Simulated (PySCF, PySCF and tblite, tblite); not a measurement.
# C3H4F2O2Si: a path driven as a shift of bonds, and NMR exchange, part 2 of 2

PySCF and tblite. Atoms count from 0. Earlier steps stand in the parts before.

## 11. Shieldings, end: PBE0/pcSseg-1

Job settings and geometry (Å):

```
{"job": {"kind": "nmr", "xc": "PBE0", "basis": "pcSseg-1", "pop": false}, "charge": 0, "multiplicity": 1}
O      0.193741    -1.292569    -0.218841
C      1.231843    -0.503685    -0.220667
C      1.286426     0.782433     0.190652
F      2.476859     1.423947     0.071234
C      0.219970     1.553353     0.773884
O     -0.883571     1.117169     1.021891
Si    -1.454340    -1.187849    -0.101844
F     -1.948997    -0.071009    -1.135197
H      2.139950    -0.960868    -0.612148
H      0.491944     2.596519     1.006773
H     -2.005724    -1.039610     1.219201
H     -1.742210    -2.446379    -0.769799
```

What it wrote:

```text
coarse grid: 11712 points
cycle   1  E = -755.4545077701  dE =  1.379e+00  |g| = 1.079e+00  |ddm| = 3.268e+00
cycle   2  E = -754.8903882216  dE =  5.641e-01  |g| = 2.031e+00  |ddm| = 2.455e+00
cycle   3  E = -755.6444174384  dE = -7.540e-01  |g| = 2.813e-01  |ddm| = 1.906e+00
cycle   4  E = -755.6575551271  dE = -1.314e-02  |g| = 1.047e-01  |ddm| = 2.754e-01
cycle   5  E = -755.6592135115  dE = -1.658e-03  |g| = 2.309e-02  |ddm| = 8.033e-02
cycle   6  E = -755.6593085893  dE = -9.508e-05  |g| = 1.249e-02  |ddm| = 2.991e-02
cycle   7  E = -755.6593417264  dE = -3.314e-05  |g| = 2.713e-03  |ddm| = 1.055e-02
cycle   8  E = -755.6593431228  dE = -1.396e-06  |g| = 7.932e-04  |ddm| = 2.383e-03
final grid: 112664 points
cycle   9  E = -755.7375394088  dE = -1.603e-05  |g| = 1.258e-02  |ddm| = 1.975e-02
cycle  10  E = -755.7374622975  dE =  7.711e-05  |g| = 2.401e-02  |ddm| = 2.373e-02
cycle  11  E = -755.7375667445  dE = -1.044e-04  |g| = 2.143e-03  |ddm| = 1.753e-02
cycle  12  E = -755.7375675670  dE = -8.225e-07  |g| = 3.323e-04  |ddm| = 1.704e-03
cycle  13  E = -755.7375675819  dE = -1.493e-08  |g| = 1.356e-04  |ddm| = 3.415e-04
cycle  14  E = -755.7375675853  dE = -3.376e-09  |g| = 6.225e-05  |ddm| = 1.487e-04
cycle  15  E = -755.7375675861  dE = -8.326e-10  |g| = 1.146e-05  |ddm| = 5.668e-05
converged SCF energy = -755.7375675861

GIAO shielding tensors (ppm)
atom      isotropic    diamagn.    paramagn.     s11        s22        s33       span
  0 O      196.906     396.821    -199.915     95.914    134.355    360.449    264.535
  1 C       34.701     248.897    -214.195    -46.941     44.169    106.876    153.817
  2 C       29.842     259.540    -229.698    -53.039     51.258     91.308    144.346
  3 F      365.284     473.442    -108.159    356.779    363.857    375.215     18.436
  4 C       -4.555     247.398    -251.953    -83.394    -22.919     92.648    176.042
  5 O     -250.738     405.690    -656.427   -791.287   -345.331    384.406   1175.693
  6 Si     383.086     877.988    -494.902    336.758    391.299    421.200     84.443
  7 F      337.342     471.148    -133.806    277.286    325.723    409.017    131.732
  8 H       24.215      28.350      -4.135     20.745     24.296     27.605      6.860
  9 H       22.094      27.165      -5.071     20.289     22.451     23.543      3.254
 10 H       25.927      29.255      -3.328     22.568     24.489     30.722      8.154
 11 H       26.837      28.366      -1.529     23.119     25.007     32.385      9.265
```

Wall time 30 s (1 thread of Arm Neoverse N1, shared host); peak memory 0.76 GiB.

In short: HOMO -7.57 eV, LUMO -2.27 eV; dipole 1.71 D.

## 12. The path in numbers

Job settings and geometry (Å):

```
{"job": {"smiles": "O=C/C(F)=C\\O[SiH2]F", "charge": 0, "mult": 1, "motion": "shift", "what": "hydrogen transfer in a chelate ring", "atoms": [6, 5, 0], "drives": [{"terms": [["d", [6, 5], 1], ["d", [6, 0], -1]], "neg": true, "n": 14}], "study": "path", "level": {"kind": "nmr", "xc": "PBE0", "basis": "pcSseg-1"}, "fields": [80, 100, 250], "first": 1, "seed": 47, "refine": {"xc": "PBE0", "basis": "def2-SVP"}, "kind": "path"}, "charge": 0, "multiplicity": 1}
O      0.602807    -1.504403    -0.154498
C      1.523221    -0.718454    -0.009953
C      1.363130     0.681236     0.226171
F      2.506851     1.399378     0.362048
C      0.184393     1.346358     0.323459
O     -0.998417     0.840915     0.225122
Si    -1.656559    -0.676605    -0.029071
F     -3.177353    -0.141942     0.053025
H      2.568194    -1.063457    -0.056999
H      0.209108     2.421276     0.503660
H     -1.565995    -1.499895     1.153738
H     -1.553913    -1.074188    -1.413331
```

What it wrote:

```text
stationary points (kcal/mol above the start)
  n  kind          group   xTB      DFT    lowest mode
  0  minimum      Cs       0.00     0.00      54.4
  1  saddle       C1       9.39     8.92    -169.7
  2  minimum      C1       3.67     2.66      42.8

GFN2-xTB energies: T/K, barrier G, reaction G (kcal/mol), k forward, k back (1/s)
 150.00     9.30     3.37      0.178   7.12e+03
 200.00     9.44     3.34        406      9e+05
 250.00     9.60     3.31   4.22e+04   1.65e+07
 298.15     9.77     3.28   8.52e+05   1.09e+08
 350.00     9.97     3.25   8.63e+06   4.64e+08
 400.00    10.18     3.23   4.57e+07   1.32e+09
 500.00    10.62     3.17   4.74e+08   5.78e+09

PBE0/pcSseg-1 + D3(BJ) energies: T/K, barrier G, reaction G (kcal/mol), k forward, k back (1/s)
 150.00     8.83     2.35      0.864   1.14e+03
 200.00     8.97     2.32   1.33e+03   2.27e+05
 250.00     9.13     2.29   1.09e+05   5.49e+06
 298.15     9.30     2.26   1.89e+06   4.31e+07
 350.00     9.50     2.24    1.7e+07   2.11e+08
 400.00     9.71     2.21   8.27e+07   6.65e+08
 500.00    10.15     2.16   7.62e+08   3.34e+09
```

Barriers by level (kcal/mol; entropies in cal/(mol K)). Zero-point and thermal terms come from xTB in every row. ΔG‡ leaves symmetry out; the rate counts equivalent paths (a factor of 2); effective ΔG‡, where given, is the barrier that would give that rate by Eyring's equation alone:

| level | ΔE‡ | with zero-point | ΔH‡ | ΔS‡ | ΔG‡ (298 K) | ΔE of reaction | k at 298 K (1/s) | effective ΔG‡ |
| --- | --- | --- | --- | --- | --- | --- | --- | --- |
| GFN2-xTB | 9.39 | 9.10 | 8.56 | -4.1 | 9.77 | 3.68 | 8.5e+05 | 9.36 |
| PBE0/pcSseg-1 + D3(BJ) | 8.92 | 8.63 | 8.09 | -4.1 | 9.30 | 2.66 | 1.9e+06 | 8.89 |

Sites that the driver pairs across this motion, and where their lines would merge (no couplings; faster rotations or exchange between molecules can average them sooner):

| nucleus | sites: shielding (ppm) | proton frequency (MHz) | spread (Hz) | coalescence (K) | lines at 298 K |
| --- | --- | --- | --- | --- | --- |
| ¹⁷O | O5: 192.0; O5 (end): -250.7 | 250 | 15012 | not given | – |
| ¹⁷O | O0: -174.9; O0 (end): 196.9 | 250 | 12605 | not given | – |
| ¹⁹F | F7: 311.8; F7 (end): 337.3 | 250 | 6011 | not given | – |
| ¹³C | C1: -4.5; C1 (end): 34.7 | 250 | 2463 | not given | – |
| ¹³C | C4: 29.2; C4 (end): -4.6 | 250 | 2123 | not given | – |
| ¹⁹F | F3: 372.5; F3 (end): 365.3 | 250 | 1698 | not given | – |
| ²⁹Si | Si6: 396.0; Si6 (end): 383.1 | 250 | 642 | not given | – |
| ¹H | H9: 24.18; H9 (end): 22.09 | 250 | 520 | not given | – |

A dash: the driver gave no coalescence for this row (it judged the minor form too scarce).

Rows that set an atom against itself at the end compare its shielding in the two forms.

Lines of quadrupolar nuclei are broad, so their coalescence could hardly be seen.

## 13. What came out

What follows sums up all 2 parts.

```
                               quantity                             value
       barrier (PBE0/pcSseg-1 + D3(BJ))  ΔE‡ 8.9, ΔG‡(298 K) 9.3 kcal/mol
                     barrier (GFN2-xTB)                  ΔE‡ 9.4 kcal/mol
                          rate at 298 K                       1.9e+06 s⁻¹
                        end of the path       2.7 kcal/mol from the start
stages that failed or stayed incomplete                                 2
```

The barrier is 8.9 kcal/mol at the DFT level (xTB: 9.4); with thermal terms and the count of paths the DFT value gives a rate of 1.9e+06 s⁻¹ at 298 K. An error of 1.4 kcal/mol changes that rate tenfold. The DFT refinement failed, so xTB geometries stand.
